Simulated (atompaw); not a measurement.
# A PAW (atompaw) potential for iridium, from input to tests

Task: generate the file, and judge it by its logarithmic derivatives, its ghosts and its cutoff.

The numbers are computed with atompaw 4.2.0.5 (PBEsol, scalar-relativistic, spin-unpolarised reference atom).

15 further runs of the same task are left out: 11 that didn't finish, 4 set aside as unsound or not needed.

## Step 1: Starting point

Typed settings, in words:

* element: iridium (Ir, Z = 77)
* type: PAW
* frozen core: [Xe] 4f14
* valence charge: 9
* reference configuration: 5d6 6s0 6p0 (charge +3)
* partial waves: 6s (bound, empty): rc 2.30 bohr; 6s channel at 0.55 Ry: rc 2.00 bohr; 6p (bound, empty): rc 2.30 bohr; 6p channel at -0.15 Ry: rc 2.30 bohr; 5d (bound): rc 2.20 bohr; 5d channel at -0.3 Ry: rc 2.30 bohr
* local potential: vpsmatchnc scheme with l = 3 at 0 Ry, radius 1.85 bohr
* core correction: smooth core density matched at 1.90 bohr
* augmentation charge: sinc compensation charge, radius 2.20 bohr; PAW radius 2.30 bohr; waves and projectors: custom polynom gramschmidtortho

The outer shells as boxes (Hund's rule for the drawing; the calculation is spin-unpolarised):

```
[Xe] core
4f [↑↓][↑↓][↑↓][↑↓][↑↓][↑↓][↑↓]
5d [↑↓][↑ ][↑ ][↑ ][↑ ]
6s [  ]
6p [  ][  ][  ]
```

The nodes and maxima of the atom's own shells, from an earlier all-electron run, set the scale for the radii.

All-electron outer shells of the reference configuration (PBEsol, scalar-relativistic, ld1.x):

| shell | level (eV) | outermost node (bohr) | outermost maximum (bohr) |
| --- | --- | --- | --- |
| 5p | -86.08 | 0.54 | 1.01 |
| 5d | -36.92 | 0.59 | 1.28 |
| 6s | -31.38 | 1.15 | 2.16 |
| 6p | -22.48 | 1.35 | 2.63 |
| 5f | -9.89 | 0.74 | 3.60 |

## Step 2: Generation

Input file Ir.input:

```
Ir 77
GGA-PBESOL scalarrelativistic loggrid 2001 logderivrange -5 5 251
6 6 5 4 0 0
6 0 0
6 1 0
5 2 6
0 0 0
c
c
c
c
c
v
c
c
c
c
v
c
c
v
c
2
2.30 2.20 1.85 1.90
y
0.55
n
y
-0.15
n
y
-0.3
n
custom polynom gramschmidtortho sinc
3 0 vpsmatchnc
2.30
2.00
2.30
2.30
2.20
2.30
PWSCFOUT
UPFDX 0.0125d0 UPFXMIN -7.d0 UPFZMESH 77.d0
END
```

Launch:

```bash
$ atompaw < Ir.input > Ir.log
```

What the program wrote to the file Ir (summary file):

```text
 Completed calculations for Ir (AE)

 Exchange-correlation type: GGA, Perdew-Burke-Ernzerhof modified (PBEsol)

 Radial integration grid is logarithmic 
 r0 =   8.9017562E-05 h =   6.8543523E-03   n =      2001 rmax =   8.0000000E+01

 Scalar relativistic calculation

 AEatom converged in  38 iterations
   nz     =  77.00
   delta  =       2.199475976668E-16

 All Electron Orbital energies:         
  n  l      occupancy      energy
  1  0      2.0000000E+00 -5.5964376E+03
  2  0      2.0000000E+00 -9.8095512E+02
  3  0      2.0000000E+00 -2.3121572E+02
  4  0      2.0000000E+00 -5.1140589E+01
  5  0      2.0000000E+00 -9.5268128E+00
  6  0      0.0000000E+00 -2.3063235E+00
  2  1      6.0000000E+00 -8.5251559E+02
  3  1      6.0000000E+00 -1.9366821E+02
  4  1      6.0000000E+00 -3.8826760E+01
  5  1      6.0000000E+00 -6.3266505E+00
  6  1      0.0000000E+00 -1.6521491E+00
  3  2      1.0000000E+01 -1.5234979E+02
  4  2      1.0000000E+01 -2.3713485E+01
  5  2      6.0000000E+00 -2.7133930E+00
  4  3      1.4000000E+01 -6.9107388E+00

 Total energy
   Total                    :   -35640.74341436848044

 ---
 Completed calculations for Ir (SC)

 Exchange-correlation type: GGA, Perdew-Burke-Ernzerhof modified (PBEsol)

 Radial integration grid is logarithmic 
 r0 =   8.9017562E-05 h =   6.8543523E-03   n =      2001 rmax =   8.0000000E+01

 Scalar relativistic calculation

 SCatom converged in   1 iterations
   nz     =  77.00
   delta  =       5.752553492407E-19

 Valence Electron Orbital energies:         
  n  l      occupancy      energy
   6  0      0.0000000E+00 -2.3063235E+00
   6  1      0.0000000E+00 -1.6521491E+00
   5  2      6.0000000E+00 -2.7133930E+00

 Total energy
   Total                    :   -35640.74341436778195
   Valence                  :     -706.52777157810885

 PAW parameters: 
       lmax =            2
         rc =    2.3124073096251236     
        irc =         1484
   rc_shape =    2.2040724196382158     
    rc_vloc =    1.8569593501362427     
    rc_core =    1.9085792131045143     
   Vloc: VPS match (norm-conservation) with l= 3;e=   0.0000E+00
   Projector type: polynomial pseudization + Gram-Schmidt ortho.
   Sinc^2 compensation charge shape zeroed at   2.2041E+00

 Number of basis functions     6
 No.   n  nodes  l      Energy         Cp coeff         Occ
  1    6    5    0   -0.2306323E+01  0.1000000E+01  0.0000000E+00
  2  999    6    0    0.5500000E+00  0.3794353E+00  0.0000000E+00
  3    6    4    1   -0.1652149E+01  0.1000000E+01  0.0000000E+00
  4  999    5    1   -0.1500000E+00  0.8589556E-01  0.0000000E+00
  5    5    2    2   -0.2713393E+01  0.1000000E+01  0.6000000E+01
  6  999    3    2   -0.3000000E+00  0.1223019E+02  0.0000000E+00

 Eigenvalues of overlap operator (in the basis of projectors):
    1        7.26810967E-02
    2        1.51777131E+00
    3        8.60388205E+00
    4        9.39206861E+00
    5        4.08725948E+01
    6        5.83790780E+04

 Orbital leakage outside PAW augmentation regions
   orb  is_core?  %out_of_sphere
   1 0    T           0.00
   2 0    T           0.00
   3 0    T          -0.00
   4 0    T           0.00
   5 0    T           0.12
   6 0    F          51.13
   2 1    T           0.00
   3 1    T           0.00
   4 1    T           0.00
   5 1    T           0.77
   6 1    F          74.59
   3 2    T           0.00
   4 2    T           0.00
   5 2    F          10.47
   4 3    T           0.01

 Summary of PAW energies
   Total valence energy     :   -706.52784598376320
   Smooth energy            :     23.47186179633753
   One center               :   -729.99970778010072
   Smooth kinetic           :     16.39895191963235
   Vloc energy              :     -2.57164489282029
   Smooth exch-corr         :     -7.32592492692829
   One-center xc            :   -672.80783826720676
```

Wall time 48 s (1 thread of Intel Xeon Platinum 8259CL at 2.50GHz, shared host).

All-electron and pseudo partial waves u(r) = r·R(r), from the program's wave files:

| r (bohr) | 5d AE | 5d PS |
| --- | --- | --- |
| 0.088 | 0.2639 | 0.0006 |
| 0.177 | 0.1020 | 0.0047 |
| 0.265 | -0.2667 | 0.0154 |
| 0.354 | -0.4226 | 0.0355 |
| 0.442 | -0.3481 | 0.0665 |
| 0.531 | -0.1472 | 0.1099 |
| 0.619 | 0.0890 | 0.1645 |
| 0.708 | 0.3156 | 0.2303 |
| 0.796 | 0.5049 | 0.3034 |
| 0.885 | 0.6543 | 0.3824 |
| 0.973 | 0.7613 | 0.4618 |
| 1.062 | 0.8332 | 0.5393 |
| 1.150 | 0.8742 | 0.6092 |
| 1.238 | 0.8912 | 0.6686 |
| 1.327 | 0.8894 | 0.7154 |
| 1.415 | 0.8734 | 0.7463 |
| 1.504 | 0.8468 | 0.7612 |
| 1.592 | 0.8130 | 0.7602 |
| 1.681 | 0.7737 | 0.7449 |
| 1.769 | 0.7317 | 0.7182 |
| 1.858 | 0.6876 | 0.6825 |
| 1.946 | 0.6433 | 0.6419 |
| 2.035 | 0.5988 | 0.5986 |
| 2.123 | 0.5557 | 0.5557 |
| 2.212 | 0.5135 | 0.5135 |
| 2.300 | 0.4736 | 0.4736 |

## Step 3: Does it scatter like the atom?

Taken from the files of the generation run. The phase is arctan(r·u′/u) with u = r·R, unwrapped, with energies in Ry. A pole is an energy at which the radial function vanishes at the test radius. The pseudo phase is shifted by a multiple of π to meet the all-electron one at the reference energy. Levels narrower than the energy grid can be missing from the poles. The last column is the largest difference on the grid between −1 and +1 Ry.

```tsv
channel	radius (bohr)	reference (Ry)	poles AE	poles PS	window around the reference with phases within 0.05 rad (Ry)	largest difference near zero (rad)
s	2.31	-2.31	0.85	0.85	the whole range	0.000
p	2.31	-1.65	3.02	2.94	the whole range	0.000
d	2.31	-2.71	-2.09	-2.10, 4.08	below 1.2	0.027
```

Phases (rad) along the scan:

| E (Ry) | d AE | d PS | p AE | p PS |
| --- | --- | --- | --- | --- |
| -5.00 | 1.288 | 1.286 | 1.350 | 1.339 |
| -4.52 | 1.244 | 1.242 | 1.318 | 1.312 |
| -4.04 | 1.167 | 1.165 | 1.283 | 1.279 |
| -3.56 | 0.982 | 0.979 | 1.239 | 1.237 |
| -3.08 | 0.084 | 0.080 | 1.179 | 1.178 |
| -2.60 | -1.290 | -1.290 | 1.089 | 1.088 |
| -2.12 | -1.563 | -1.563 | 0.936 | 0.936 |
| -1.64 | -1.671 | -1.671 | 0.639 | 0.639 |
| -1.16 | -1.742 | -1.743 | 0.041 | 0.041 |
| -0.68 | -1.808 | -1.808 | -0.664 | -0.665 |
| -0.20 | -1.883 | -1.883 | -1.060 | -1.060 |
| 0.28 | -1.987 | -1.988 | -1.255 | -1.255 |
| 0.76 | -2.159 | -2.170 | -1.364 | -1.364 |
| 1.24 | -2.507 | -2.571 | -1.434 | -1.435 |
| 1.72 | -3.206 | -3.422 | -1.484 | -1.485 |
| 2.20 | -3.899 | -4.107 | -1.521 | -1.524 |
| 2.68 | -4.239 | -4.399 | -1.552 | -1.555 |
| 3.16 | -4.406 | -4.546 | -1.578 | -1.584 |
| 3.64 | -4.501 | -4.642 | -1.602 | -1.611 |
| 4.12 | -4.563 | -4.719 | -1.624 | -1.638 |
| 4.60 | -4.607 | -4.797 | -1.647 | -1.669 |

## Step 4: Cutoff and ghost test in a Bessel basis

This step uses the generator's waves and projectors in a separate script. Basis: spherical Bessel functions vanishing at 20 bohr, q² up to the cutoff; potential fixed at the reference.

All-electron valence levels (Ry): 6s -2.3063, 6p -1.6521, 5d -2.7134. The lowest levels of each channel (Ry) by cutoff; the last column sums, over occupied levels, occupation times the distance from the level at 400 Ry. A positive value at high cutoff is not a bound level.

| cutoff (Ry) | s #1 | s #2 | p #1 | p #2 | d #1 | f #1 | Σ f·Δε (mRy) |
| --- | --- | --- | --- | --- | --- | --- | --- |
| 8 | -4.7214 | -2.2948 | -2.2744 | -1.3774 | -1.8419 | -0.7029 | 5228.9 |
| 10 | -5.5401 | -2.3046 | -4.1757 | -1.6243 | -2.2716 | -0.7097 | 2650.7 |
| 12 | -6.0147 | -2.3056 | -5.7228 | -1.6485 | -2.5734 | -0.7146 | 839.9 |
| 18 | -6.2490 | -2.3061 | -6.9992 | -1.6516 | -2.7104 | -0.7212 | 17.9 |
| 21 | -6.2504 | -2.3062 | -7.1324 | -1.6518 | -2.7108 | -0.7227 | 15.5 |
| 25 | -6.2594 | -2.3063 | -7.2405 | -1.6521 | -2.7112 | -0.7242 | 13.1 |
| 30 | -6.2756 | -2.3063 | -7.3053 | -1.6521 | -2.7125 | -0.7252 | 5.3 |
| 40 | -6.2823 | -2.3063 | -7.3687 | -1.6521 | -2.7133 | -0.7263 | 0.7 |
| 45 | -6.2823 | -2.3063 | -7.3874 | -1.6521 | -2.7133 | -0.7267 | 0.6 |
| 50 | -6.2825 | -2.3063 | -7.3944 | -1.6521 | -2.7134 | -0.7269 | 0.3 |
| 400 | -6.2843 | -2.3063 | -7.4073 | -1.6522 | -2.7134 | -0.7272 | 0.0 |

The sum stays within 10 mRy from 30 Ry and within 1 mRy from 40 Ry. The sum leaves out empty levels, which can need more. Ghost test: ghost states, bound below the all-electron valence or empty levels of the same l: p at -100.8 eV, s at -85.5 eV.

## Step 5: What came out

```
                                                quantity                            value
               cutoffs for 10 and 1 mRy, occupied levels                  30 Ry and 40 Ry
                                            bound ghosts  p at -100.78 eV, s at -85.50 eV
largest phase difference near zero energy, channels read                        0.027 rad
         lowest eigenvalue of the overlap (Bessel basis)                        0.459 (s)
        share of valence orbitals outside the PAW sphere        6s 51 %, 6p 75 %, 5d 10 %
                                                UPF file                          written
```

In words: It has a bound ghost (p, s), a state that the atom doesn't have, and that rules the file out. By its cutoff, 30 Ry for the looser tolerance, it is soft on the atom at that tolerance. Near zero energy the phases of the channels with partial waves agree within 0.027 rad. All of this concerns the isolated atom, not yet a solid.
